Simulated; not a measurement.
# NbPd3: the cost of one run

Computed with an electronic-structure code (DFT PBEsol, scalar-relativistic, plane waves, PAW, unless a step's input says otherwise).

1 further run of the same task is left out (set aside as unsound or not needed). Runs told in other sessions of the task aren't counted.

### Step 1. Starting point

Symmetry: I4/mmm, No. 139, tetragonal system. Conventional cell: a = 3.589 Å, b = 3.589 Å, c = 7.391 Å, α = 90.00°, β = 90.00°, γ = 90.00°. Ta (site symmetry 4/mmm) is surrounded by 12 Ni at 2.54 to 2.58 Å. Around Ni (site symmetry -4m2) lie 8 Ni at 2.54 to 2.58 Å and 4 Ta at 2.58 Å. Ni (site symmetry 4/mmm) is surrounded by 4 Ta at 2.54 Å and 8 Ni at 2.58 Å.

Structure file:

```
Ta Ni
1.0
    -1.79453    1.79453    3.69572
     1.79453   -1.79453    3.69572
     1.79453    1.79453   -3.69572
Ta Ni
1 3
Direct
  0.00000 0.00000 0.00000
  0.75000 0.25000 0.50000
  0.25000 0.75000 0.50000
  0.50000 0.50000 0.00000
```

This cell was relaxed beforehand with the same method: volume 11.90 Å³/atom, gap on the mesh none (metal).

### Step 2. Swap Ni → Pd, Ta → Nb

The start of NbPd3: fractional positions of relaxed TaNi3, cell scaled by 1.048, a guess from tabulated radii.

### Step 3. Quick check of gap, pressure and forces (NbPd3)

input.yaml reads:

```yaml
crystal:
  lattice:
    - [-1.8812258433, 1.8812258433, 3.8742574202]
    - [1.8812258433, -1.8812258433, 3.8742574202]
    - [1.8812258433, 1.8812258433, -3.8742574202]
  atoms:
    - { symbol: Nb, position: [0.0, 0.0, 0.0] }
    - { symbol: Pd, position: [0.75, 0.25, 0.5] }
    - { symbol: Pd, position: [0.25, 0.75, 0.5] }
    - { symbol: Pd, position: [0.5, 0.5, 0.0] }
basis:
  ecutwfc: 420
kpoints:
  mp_grid: { grid: [6, 6, 6] }
hamiltonian:
  xc: pbesol
scf:
  occupations: { method: gaussian, width: 0.1 }
output:
  forces: true
  stress: true
  eigenvalues: true
```

On the command line:

```sh
$ dft run input.yaml --threads 1 --pin off --max-ram 2560MiB --backend cpu --events-out ev --progress --plain --runs-dir out
```

Q: Estimate wall time and peak memory on 1 thread of Arm Neoverse V1, shared host.

About 3.5 s, with a peak of 0.35 GiB.
